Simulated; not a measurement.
**S: which structure wins at one pressure**

Aim: bring S in several structures (fcc, bcc, hcp, simple hexagonal, A7, beta tin) to one pressure and rank them by enthalpy. The pressure is set by scaling the first phase. The runs shown use LAPW. Companion runs by PAW are cited.

Method: DFT, PBE, all-electron LAPW, scalar-relativistic.

## 1. The structure to begin with

Symmetry: Fm-3m, No. 225, cubic system. The conventional cell has a = 3.372 Å, b = 3.372 Å, c = 3.372 Å, α = 90.00°, β = 90.00°, γ = 90.00°. S (site symmetry m-3m) has 12 S at 2.38 Å as nearest neighbours.

As a file:

```cif
data_structure
_symmetry_space_group_name_H-M 'P 1'
_symmetry_Int_Tables_number 1
_cell_length_a 2.3845
_cell_length_b 2.3845
_cell_length_c 2.3845
_cell_angle_alpha 60.000
_cell_angle_beta 60.000
_cell_angle_gamma 60.000
_cell_volume 9.59
loop_
_atom_site_label
_atom_site_type_symbol
_atom_site_fract_x
_atom_site_fract_y
_atom_site_fract_z
_atom_site_occupancy
S1 S 0.00000 0.00000 0.00000 1
```

## 2. Fcc relaxed under pressure, LAPW

input.yaml

```yaml
crystal:
  lattice:
    - [0.0, 1.686110385, 1.686110385]
    - [1.686110385, 0.0, 1.686110385]
    - [1.686110385, 1.686110385, 0.0]
  atoms:
    - { symbol: S, position: [0.0, 0.0, 0.0] }
kpoints:
  mp_grid: { grid: [19, 19, 19] }
scf:
  occupations: { method: fermi_dirac, width: 0.08 }
hamiltonian:
  xc: pbe
  pseudopotentials: { kind: all_electron, lapw: { basis_error: 0.0005 } }
output:
  forces: true
  stress: true
  eigenvalues: true
relax:
  f_tol: 0.005
  max_steps: 12
  cell: { p_target: 110.0, stress_tol: 0.055 }
```

On the command line:

```
dft run input.yaml --threads 1 --pin off --max-ram 3584MiB --backend cpu --events-out ev --progress --plain --runs-dir out
```

Standard output:

```text
The last accepted step is kept in <dir> (removed where the run ends without a failure and the disk answers)
LAPW: plane waves up to 7.941 Å⁻¹, error target 5.0e-4 eV per atom; small_component_spin mean_spin; S in spheres of 1.156 Å, 14 of its electrons in bands, Dirac shells []
Engine: dft
Pseudopotentials: kind: all_electron
Pseudopotential: S, LAPW, valence charge 14, Koelling and Harmon's equation, gaussian nucleus
Functional definition: PBE
  parameter kappa = 0.804
  parameter beta = 0.06672455060314922
  exchange = pbe_x(kappa = kappa, mu = beta*pi^2/3)
  correlation = pbe_c(beta = beta)
Crystal: 1 atoms, lattice volume = 9.587 Å³
Basis set: ecut = 240.25307082585007 eV, 65 PW (Γ), exchange–correlation at level 2
Bands: 11, of which v1, the nominal top of the filled ones, is band 7 counted from 1 (6 counted from 0)
Symmetry: 48 space group operations
Space group: Fm-3m (ITA 225), of the structure as read, at distance tolerance 2.1e-5 Å
k-points: 220 of 6859
Non-local potential: S, projectors of the file, none
Initial density: superposition of atomic densities (chi_scale 0.1, normalization cell)
Initial wavefunctions: plane waves of lowest kinetic energy (no species holds an atomic orbital)
Functional: x = pbe(κ = 0.804, μ = 0.2195149727645171), c = pbe(β = 0.06672455060314922)
iter 1 solved again at ethr=3.78e-5 eV; its pass at ethr=1.00e-1 eV (dr2=5.29e-3 eV) is discarded
SCF iter   1: F=—  HF=-10859.970139 eV  |F-HF|=—  |Δ(HF+E_count)|=         —  Δρ=1.06e-2  dr2=5.28e-3  ethr=3.78e-5  ⟨swp⟩=3.3  Hψ=18380  notcnv=0
preconditioner: auto → none  [metal: Δε(μ)=0.077 eV  Ē_g=19.110 eV  σ=0.080 eV  W_gap=0.23  n_scr=0 (ndim 8)  ℏωp=29.4 eV  f_vac=0.000  D(μ)=0.54/eV (n_scr^D=0)]
SCF iter   2: F=—  HF=-10859.970963 eV  |F-HF|=—  |Δ(HF+E_count)|=   8.25e-4  Δρ=5.43e-3  dr2=1.37e-3  ethr=3.77e-5  ⟨swp⟩=2.0  Hψ=6701  notcnv=0
iter 3 solved again at ethr=1.18e-8 eV; its pass at ethr=9.75e-6 eV (dr2=1.65e-6 eV) is discarded
SCF iter   3: F=—  HF=-10859.971486 eV  |F-HF|=—  |Δ(HF+E_count)|=   5.23e-4  Δρ=2.29e-4  dr2=1.64e-6  ethr=1.18e-8  ⟨swp⟩=3.0  Hψ=12166  notcnv=0
SCF iter   4: F=-10859.971488 eV  HF=-10859.971488 eV  |F-HF|=3.66e-8  |Δ(HF+E_count)|=   1.58e-6  Δρ=4.35e-5  dr2=6.51e-8  ethr=1.17e-8  ⟨swp⟩=2.4  Hψ=6810  notcnv=0
SCF 1 converged in 4 iterations: F = -10859.971488 eV  dr2 = 6.51e-8
relax step   1: F+E_penalty+E_count = -10859.97148765 eV  Δ(F+E_penalty+E_count) = +0.000e0 eV  max|allowed force component| = 0.000e0 eV/Å  Δτ_max = 0.0000 Å  P = +110.297 GPa  Ω = 9.587 Å³  (4 SCF iters, accepted)
Crystal: 1 atoms, lattice volume = 9.592 Å³
Basis set: ecut = 240.1786270107382 eV, 65 PW (Γ), exchange–correlation at level 2
Initial density: handed on by an earlier stage of this run
Initial wavefunctions: those handed on with the density
iter 1 solved again at ethr=4.52e-10 eV; its pass at ethr=1.00e-1 eV (dr2=6.33e-8 eV) is discarded
SCF iter   1: F=—  HF=-10859.974553 eV  |F-HF|=—  |Δ(HF+E_count)|=         —  Δρ=3.98e-5  dr2=5.73e-8  ethr=4.52e-10  ⟨swp⟩=5.3  Hψ=14161  notcnv=0
preconditioner: auto → none  [metal: Δε(μ)=0.077 eV  Ē_g=19.106 eV  σ=0.080 eV  W_gap=0.23  n_scr=0 (ndim 8)  ℏωp=29.4 eV  f_vac=0.000  D(μ)=0.54/eV (n_scr^D=0)]
SCF iter   2: F=-10859.974554 eV  HF=-10859.974554 eV  |F-HF|=2.95e-9  |Δ(HF+E_count)|=   8.09e-8  Δρ=2.02e-5  dr2=1.43e-8  ethr=4.09e-10  ⟨swp⟩=2.0  Hψ=6701  notcnv=0
SCF 2 converged in 2 iterations: F = -10859.974554 eV  dr2 = 1.43e-8
relax step   2: F+E_penalty+E_count = -10859.97455357 eV  Δ(F+E_penalty+E_count) = -3.066e-3 eV  max|allowed force component| = 0.000e0 eV/Å  Δτ_max = 0.0000 Å  P = +110.095 GPa  Ω = 9.592 Å³  (2 SCF iters, accepted)
Crystal: 1 atoms, lattice volume = 9.594 Å³
Basis set: ecut = 240.14357303855832 eV, 65 PW (Γ), exchange–correlation at level 2
iter 1 solved again at ethr=1.02e-10 eV; its pass at ethr=1.00e-1 eV (dr2=1.43e-8 eV) is discarded
SCF iter   1: F=—  HF=-10859.975996 eV  |F-HF|=—  |Δ(HF+E_count)|=         —  Δρ=1.88e-5  dr2=1.35e-8  ethr=1.02e-10  ⟨swp⟩=5.3  Hψ=14143  notcnv=0
preconditioner: auto → none  [metal: Δε(μ)=0.077 eV  Ē_g=19.104 eV  σ=0.080 eV  W_gap=0.23  n_scr=0 (ndim 8)  ℏωp=29.4 eV  f_vac=0.000  D(μ)=0.54/eV (n_scr^D=0)]
SCF iter   2: F=-10859.975996 eV  HF=-10859.975996 eV  |F-HF|=1.85e-9  |Δ(HF+E_count)|=   6.31e-8  Δρ=9.50e-6  dr2=3.27e-9  ethr=9.63e-11  ⟨swp⟩=2.0  Hψ=6701  notcnv=0
SCF 3 converged in 2 iterations: F = -10859.975996 eV  dr2 = 3.27e-9
relax step   3: F+E_penalty+E_count = -10859.97599613 eV  Δ(F+E_penalty+E_count) = -1.443e-3 eV  max|allowed force component| = 0.000e0 eV/Å  Δτ_max = 0.0000 Å  P = +110.000 GPa  Ω = 9.594 Å³  (2 SCF iters, accepted)
iter 1 solved again at ethr=2.34e-11 eV; its pass at ethr=1.00e-1 eV (dr2=3.27e-9 eV) is discarded
SCF iter   1: F=—  HF=-10859.975996 eV  |F-HF|=—  |Δ(HF+E_count)|=         —  Δρ=9.50e-6  dr2=3.27e-9  ethr=2.34e-11  ⟨swp⟩=2.0  Hψ=11884  notcnv=0
SCF iter   2: F=-10859.975996 eV  HF=-10859.975996 eV  |F-HF|=1.44e-9  |Δ(HF+E_count)|=   6.13e-8  Δρ=4.82e-6  dr2=8.07e-10  ethr=2.34e-11  ⟨swp⟩=2.0  Hψ=6701  notcnv=0
SCF 4 converged in 2 iterations: F = -10859.975996 eV  dr2 = 8.07e-10
relax step   4: F+E_penalty+E_count = -10859.97599614 eV  Δ(F+E_penalty+E_count) = -1.309e-8 eV  max|allowed force component| = 0.000e0 eV/Å  Δτ_max = 0.0000 Å  P = +110.000 GPa  Ω = 9.594 Å³  stress off target by 4.13e-5 GPa  SCF on the basis re-selected at this cell (its energy is not comparable with the rows above)  (2 SCF iters)
basis re-selected at this cell: Δ(F+E_penalty+E_count) = -1.309e-8 eV, ΔP = -0.000 GPa vs the last step (what re-selecting the basis moved, after the strain that the cell walked since its last selection, with what the two solves' SCF thresholds leave and, on support functions, any second-order correction that the steps lacked; it is no measure of the basis error at this ecutwfc). This SCF's stress stands 4.13e-5 GPa from its target on what of the cell is left free (relax.cell.stress_tol is 5.50e-2 GPa) and its largest allowed force component is 0.00e0 eV/Å (relax.f_tol is 5.00e-3 eV/Å): within both
SCF converged after 2 iterations
Free energy (F): -10859.975996 eV
Harris-Foulkes:  -10859.975996 eV  (|F-HF|=1.44e-9)
Internal energy: -10859.964803 eV  (E = F + TS)
E sigma→0 (E₀):  -10859.970399 eV
Entropy (-TS):   -0.011193 eV (-11.193 meV/atom)
Fermi energy:    20.840563 eV
--- Per-component energies (eV) ---
  E_band       = -1091.672776
  E_kinetic    = 10926.149184
  E_xc         = -702.207385
  E_electrostatic = -21083.906602  (all electrons and nuclei)
  E_smearing   = -0.011193  (= −TS)
  E_closure    = 0.000000  (closes the sum)
  E_atoms      = -10858.582441  (free atoms, spherical and without spin; not in F)
  Σ components = -10859.975996   (vs F -10859.975996, Δ=0.00e0)
  Basis errors (estimates in eV, not in F): energy 2.3e-4 per atom: plane waves 2.3e-4 (1.2e-4 summed), levels above the bands 6.4e-82, relativity 7.6e-9, radial functions 1.4e-6, core shells 3.4e-17; eigenvalues (radial functions only) 1.2e-5; not estimated: angular momenta, meshes, grids; target (lapw.basis_error) 5.0e-4; muffin-tin radii S 1.157 Å
--- Forces (eV/Å), atoms counted from 1 ---
  atom   1  S     -0.00000000    -0.00000000    -0.00000000
  max |Σ_I F_I| component: 9.04e-32 eV/Å
--- Stress (GPa, compression-positive) ---
      109.999959       0.000000       0.000000
        0.000000     109.999959       0.000000
        0.000000       0.000000     109.999959
  P = ⅓ Tr σ = 110.0000 GPa (1100.000 kbar)
--- Band table (eV; the first three rows and the last of 220) ---
  k-point 0: bands = ["-186.8100", "-131.5994", "-131.5994", "-131.5994", "-2.4770", "27.7715", "27.7715", "27.7715", "32.5225", "32.5225", "32.5225"]
  k-point 1: bands = ["-186.8100", "-131.5995", "-131.5995", "-131.5995", "-2.3750", "26.8140", "27.5840", "27.5840", "32.7776", "32.8103", "32.8103"]
  k-point 2: bands = ["-186.8100", "-131.5998", "-131.5995", "-131.5995", "-2.0692", "24.6816", "27.1418", "27.1418", "33.0578", "33.4972", "33.4972"]
  k-point 219: bands = ["-186.8093", "-131.6017", "-131.6016", "-131.6008", "10.2170", "12.2900", "12.8099", "15.4479", "33.0706", "35.2561", "36.6003"]
--- Relaxed structure (3 steps of the walk, 3 accepted, 1 SCFs on fresh bases) ---
  F+E_penalty+E_count = -10859.97599614 eV   max|allowed force component| = 0.000e0 eV/Å   (the final SCF, on the basis selected at the relaxed cell)
  cell:  # Å, volume = 9.5937 Å³
    - [1.09865227497373e-33, 1.686494747389828, 1.686494747389828]
    - [1.686494747389828, 1.1369048848398285e-33, 1.686494747389828]
    - [1.686494747389828, 1.686494747389828, 2.41992851943159e-34]
  atoms:
    - { symbol: S, position: [0.0, 0.0, 0.0] }
```

It took 17 s on 1 thread of Arm Neoverse V1, shared host; peak memory 0.29 GiB.

Step by step:

```
step  energy from step 1 (eV/cell)  largest force component (eV/Å)  pressure (GPa)  volume (Å³)
   1                        0.0000                          0.0000          110.30         9.59
   2                       -0.0031                          0.0000          110.10         9.59
   3                       -0.0045                          0.0000          110.00         9.59
   4                       -0.0045                          0.0000          110.00         9.59
```

Step 1 is the start. Step 4 repeats the geometry before on a plane-wave basis chosen anew for that cell, so the energy can jump there without any move; the table keeps such jumps.

| input's cell | before | after | change |
| --- | --- | --- | --- |
| a (Å) | 2.385 | 2.385 | +0.0 % |
| b (Å) | 2.385 | 2.385 | +0.0 % |
| c (Å) | 2.385 | 2.385 | +0.0 % |
| volume (Å³/atom) | 9.59 | 9.59 | +0.1 % |

Result: pressure 110.00 GPa; no gap.

## 3. Bcc relaxed under pressure, LAPW

Changes to input.yaml since step 2:

```diff
@@ -2,5 +2,5 @@
   lattice:
-    - [0.0, 1.686110385, 1.686110385]
-    - [1.686110385, 0.0, 1.686110385]
-    - [1.686110385, 1.686110385, 0.0]
+    - [-1.3406107797, 1.3406107797, 1.3406107797]
+    - [1.3406107797, -1.3406107797, 1.3406107797]
+    - [1.3406107797, 1.3406107797, -1.3406107797]
   atoms:
@@ -8,3 +8,3 @@
 kpoints:
-  mp_grid: { grid: [19, 19, 19] }
+  mp_grid: { grid: [20, 20, 20] }
 scf:
```

On the command line:

```
dft run input.yaml --threads 1 --pin off --max-ram 3584MiB --backend cpu --events-out ev --progress --plain --runs-dir out
```

Standard output:

```text
The last accepted step is kept in <dir> (removed where the run ends without a failure and the disk answers)
LAPW: plane waves up to 8.158 Å⁻¹, error target 5.0e-4 eV per atom; small_component_spin mean_spin; S in spheres of 1.126 Å, 14 of its electrons in bands, Dirac shells []
Engine: dft
Pseudopotentials: kind: all_electron
Pseudopotential: S, LAPW, valence charge 14, Koelling and Harmon's equation, gaussian nucleus
Functional definition: PBE
  parameter kappa = 0.804
  parameter beta = 0.06672455060314922
  exchange = pbe_x(kappa = kappa, mu = beta*pi^2/3)
  correlation = pbe_c(beta = beta)
Crystal: 1 atoms, lattice volume = 9.638 Å³
Basis set: ecut = 253.54498399702337 eV, 87 PW (Γ), exchange–correlation at level 2
Bands: 11, of which v1, the nominal top of the filled ones, is band 7 counted from 1 (6 counted from 0)
Symmetry: 48 space group operations
Space group: Im-3m (ITA 229), of the structure as read, at distance tolerance 2.1e-5 Å
k-points: 256 of 8000
Non-local potential: S, projectors of the file, none
Initial density: superposition of atomic densities (chi_scale 0.1, normalization cell)
Initial wavefunctions: plane waves of lowest kinetic energy (no species holds an atomic orbital)
Functional: x = pbe(κ = 0.804, μ = 0.2195149727645171), c = pbe(β = 0.06672455060314922)
iter 1 solved again at ethr=1.89e-4 eV; its pass at ethr=1.00e-1 eV (dr2=2.64e-2 eV) is discarded
SCF iter   1: F=—  HF=-10860.162696 eV  |F-HF|=—  |Δ(HF+E_count)|=         —  Δρ=2.46e-2  dr2=2.64e-2  ethr=1.89e-4  ⟨swp⟩=3.0  Hψ=20678  notcnv=0
preconditioner: auto → none  [metal: Δε(μ)=0.012 eV  Ē_g=19.116 eV  σ=0.080 eV  W_gap=0.04  n_scr=0 (ndim 8)  ℏωp=29.3 eV  f_vac=0.000  D(μ)=0.43/eV (n_scr^D=0)]
SCF iter   2: F=—  HF=-10860.164256 eV  |F-HF|=—  |Δ(HF+E_count)|=   1.56e-3  Δρ=1.24e-2  dr2=6.62e-3  ethr=1.88e-4  ⟨swp⟩=2.0  Hψ=7732  notcnv=0
iter 3 solved again at ethr=5.55e-9 eV; its pass at ethr=4.73e-5 eV (dr2=7.76e-7 eV) is discarded
SCF iter   3: F=—  HF=-10860.165020 eV  |F-HF|=—  |Δ(HF+E_count)|=   7.64e-4  Δρ=1.36e-4  dr2=7.94e-7  ethr=5.55e-9  ⟨swp⟩=2.9  Hψ=14149  notcnv=0
SCF iter   4: F=-10860.165021 eV  HF=-10860.165021 eV  |F-HF|=1.60e-8  |Δ(HF+E_count)|=   1.30e-6  Δρ=8.22e-6  dr2=1.05e-9  ethr=5.55e-9  ⟨swp⟩=2.0  Hψ=7732  notcnv=0
SCF 1 converged in 4 iterations: F = -10860.165021 eV  dr2 = 1.05e-9
relax step   1: F+E_penalty+E_count = -10860.16502128 eV  Δ(F+E_penalty+E_count) = +0.000e0 eV  max|allowed force component| = 0.000e0 eV/Å  Δτ_max = 0.0000 Å  P = +110.275 GPa  Ω = 9.638 Å³  (4 SCF iters, accepted)
Crystal: 1 atoms, lattice volume = 9.642 Å³
Basis set: ecut = 253.4687122148328 eV, 87 PW (Γ), exchange–correlation at level 2
Initial density: handed on by an earlier stage of this run
Initial wavefunctions: those handed on with the density
iter 1 solved again at ethr=2.86e-11 eV; its pass at ethr=1.00e-1 eV (dr2=4.00e-9 eV) is discarded
SCF iter   1: F=—  HF=-10860.168012 eV  |F-HF|=—  |Δ(HF+E_count)|=         —  Δρ=1.24e-5  dr2=5.47e-9  ethr=2.86e-11  ⟨swp⟩=6.2  Hψ=17567  notcnv=0
preconditioner: auto → none  [metal: Δε(μ)=0.009 eV  Ē_g=19.116 eV  σ=0.080 eV  W_gap=0.03  n_scr=0 (ndim 8)  ℏωp=29.3 eV  f_vac=0.000  D(μ)=0.43/eV (n_scr^D=0)]
SCF iter   2: F=-10860.168013 eV  HF=-10860.168013 eV  |F-HF|=4.81e-9  |Δ(HF+E_count)|=   8.10e-7  Δρ=5.75e-6  dr2=9.85e-10  ethr=2.86e-11  ⟨swp⟩=2.0  Hψ=7745  notcnv=0
SCF 2 converged in 2 iterations: F = -10860.168013 eV  dr2 = 9.85e-10
relax step   2: F+E_penalty+E_count = -10860.16801295 eV  Δ(F+E_penalty+E_count) = -2.992e-3 eV  max|allowed force component| = 0.000e0 eV/Å  Δτ_max = 0.0000 Å  P = +110.080 GPa  Ω = 9.642 Å³  (2 SCF iters, accepted)
Crystal: 1 atoms, lattice volume = 9.644 Å³
Basis set: ecut = 253.43756055964548 eV, 87 PW (Γ), exchange–correlation at level 2
iter 1 solved again at ethr=2.35e-11 eV; its pass at ethr=1.00e-1 eV (dr2=3.29e-9 eV) is discarded
SCF iter   1: F=—  HF=-10860.169233 eV  |F-HF|=—  |Δ(HF+E_count)|=         —  Δρ=9.65e-6  dr2=3.99e-9  ethr=2.35e-11  ⟨swp⟩=5.7  Hψ=16827  notcnv=0
preconditioner: auto → none  [metal: Δε(μ)=0.010 eV  Ē_g=19.114 eV  σ=0.080 eV  W_gap=0.03  n_scr=0 (ndim 8)  ℏωp=29.3 eV  f_vac=0.000  D(μ)=0.43/eV (n_scr^D=0)]
SCF iter   2: F=-10860.169234 eV  HF=-10860.169234 eV  |F-HF|=1.85e-9  |Δ(HF+E_count)|=   8.07e-7  Δρ=4.59e-6  dr2=8.42e-10  ethr=2.35e-11  ⟨swp⟩=2.0  Hψ=7733  notcnv=0
SCF 3 converged in 2 iterations: F = -10860.169234 eV  dr2 = 8.42e-10
relax step   3: F+E_penalty+E_count = -10860.16923396 eV  Δ(F+E_penalty+E_count) = -1.221e-3 eV  max|allowed force component| = 0.000e0 eV/Å  Δτ_max = 0.0000 Å  P = +110.000 GPa  Ω = 9.644 Å³  (2 SCF iters, accepted)
iter 1 solved again at ethr=6.09e-12 eV; its pass at ethr=1.00e-1 eV (dr2=8.53e-10 eV) is discarded
SCF iter   1: F=—  HF=-10860.169233 eV  |F-HF|=—  |Δ(HF+E_count)|=         —  Δρ=4.59e-6  dr2=8.52e-10  ethr=6.09e-12  ⟨swp⟩=2.3  Hψ=13938  notcnv=0
SCF iter   2: F=-10860.169234 eV  HF=-10860.169234 eV  |F-HF|=8.89e-10  |Δ(HF+E_count)|=   8.06e-7  Δρ=2.23e-6  dr2=1.85e-10  ethr=6.09e-12  ⟨swp⟩=2.3  Hψ=7830  notcnv=0
SCF 4 converged in 2 iterations: F = -10860.169234 eV  dr2 = 1.85e-10
relax step   4: F+E_penalty+E_count = -10860.16923396 eV  Δ(F+E_penalty+E_count) = -7.332e-9 eV  max|allowed force component| = 0.000e0 eV/Å  Δτ_max = 0.0000 Å  P = +110.000 GPa  Ω = 9.644 Å³  stress off target by 2.03e-5 GPa  SCF on the basis re-selected at this cell (its energy is not comparable with the rows above)  (2 SCF iters)
basis re-selected at this cell: Δ(F+E_penalty+E_count) = -7.332e-9 eV, ΔP = -0.000 GPa vs the last step (what re-selecting the basis moved, after the strain that the cell walked since its last selection, with what the two solves' SCF thresholds leave and, on support functions, any second-order correction that the steps lacked; it is no measure of the basis error at this ecutwfc). This SCF's stress stands 2.03e-5 GPa from its target on what of the cell is left free (relax.cell.stress_tol is 5.50e-2 GPa) and its largest allowed force component is 0.00e0 eV/Å (relax.f_tol is 5.00e-3 eV/Å): within both
SCF converged after 2 iterations
Free energy (F): -10860.169234 eV
Harris-Foulkes:  -10860.169234 eV  (|F-HF|=8.89e-10)
Internal energy: -10860.160483 eV  (E = F + TS)
E sigma→0 (E₀):  -10860.164859 eV
Entropy (-TS):   -0.008751 eV (-8.751 meV/atom)
Fermi energy:    21.028819 eV
--- Per-component energies (eV) ---
  E_band       = -1092.397345
  E_kinetic    = 10926.454141
  E_xc         = -702.272936
  E_electrostatic = -21084.341689  (all electrons and nuclei)
  E_smearing   = -0.008751  (= −TS)
  E_closure    = 0.000000  (closes the sum)
  E_atoms      = -10858.582441  (free atoms, spherical and without spin; not in F)
  Σ components = -10860.169234   (vs F -10860.169234, Δ=0.00e0)
  Basis errors (estimates in eV, not in F): energy 3.4e-4 per atom: plane waves 3.3e-4 (1.8e-4 summed), levels above the bands 3.6e-74, relativity 3.2e-8, radial functions 6.8e-6, core shells 3.2e-16; eigenvalues (radial functions only) 7.5e-6; not estimated: angular momenta, meshes, grids; target (lapw.basis_error) 5.0e-4; muffin-tin radii S 1.126 Å
--- Forces (eV/Å), atoms counted from 1 ---
  atom   1  S     -0.00000000    -0.00000000     0.00000000
  max |Σ_I F_I| component: 4.93e-32 eV/Å
--- Stress (GPa, compression-positive) ---
      109.999980      -0.000000       0.000000
       -0.000000     109.999980      -0.000000
        0.000000      -0.000000     109.999980
  P = ⅓ Tr σ = 110.0000 GPa (1100.000 kbar)
--- Band table (eV; the first three rows and the last of 256) ---
  k-point 0: bands = ["-186.8206", "-131.6073", "-131.6073", "-131.6073", "-2.4937", "27.7172", "27.7172", "27.7172", "32.8622", "32.8622", "32.8622"]
  k-point 1: bands = ["-186.8206", "-131.6074", "-131.6073", "-131.6073", "-2.3965", "27.0388", "27.2965", "27.6523", "32.6080", "33.0749", "33.4391"]
  k-point 2: bands = ["-186.8205", "-131.6076", "-131.6074", "-131.6073", "-2.1054", "25.3640", "26.3773", "27.4634", "31.9501", "33.2517", "34.8240"]
  k-point 255: bands = ["-186.8194", "-131.6102", "-131.6102", "-131.6102", "14.2019", "14.9429", "14.9429", "14.9429", "21.1047", "21.1047", "46.5150"]
--- Relaxed structure (3 steps of the walk, 3 accepted, 1 SCFs on fresh bases) ---
  F+E_penalty+E_count = -10860.16923396 eV   max|allowed force component| = 0.000e0 eV/Å   (the final SCF, on the basis selected at the relaxed cell)
  cell:  # Å, volume = 9.6437 Å³
    - [-1.3408948689259996, 1.3408948689259996, 1.3408948689259996]
    - [1.3408948689259996, -1.3408948689259996, 1.3408948689259996]
    - [1.3408948689259996, 1.3408948689259996, -1.3408948689259996]
  atoms:
    - { symbol: S, position: [0.0, 0.0, 0.0] }
```

Wall time 19 s (1 thread of Arm Neoverse V1, shared host); peak memory 0.29 GiB.

Relaxation path:

| step | energy from step 1 (eV/cell) | largest force component (eV/Å) | pressure (GPa) | volume (Å³) |
| --- | --- | --- | --- | --- |
| 1 | 0.0000 | 0.0000 | 110.28 | 9.64 |
| 2 | -0.0030 | 0.0000 | 110.08 | 9.64 |
| 3 | -0.0042 | 0.0000 | 110.00 | 9.64 |
| 4 | -0.0042 | 0.0000 | 110.00 | 9.64 |

Step 1 is the start. Step 4 repeats the geometry before on a plane-wave basis chosen anew for that cell, so the energy can jump there without any move; the table keeps such jumps.

| input's cell | before | after | change |
| --- | --- | --- | --- |
| a (Å) | 2.322 | 2.322 | +0.0 % |
| b (Å) | 2.322 | 2.322 | +0.0 % |
| c (Å) | 2.322 | 2.322 | +0.0 % |
| volume (Å³/atom) | 9.64 | 9.64 | +0.1 % |

In short: pressure 110.00 GPa; no gap.

(Continued in part 2 of 4.)
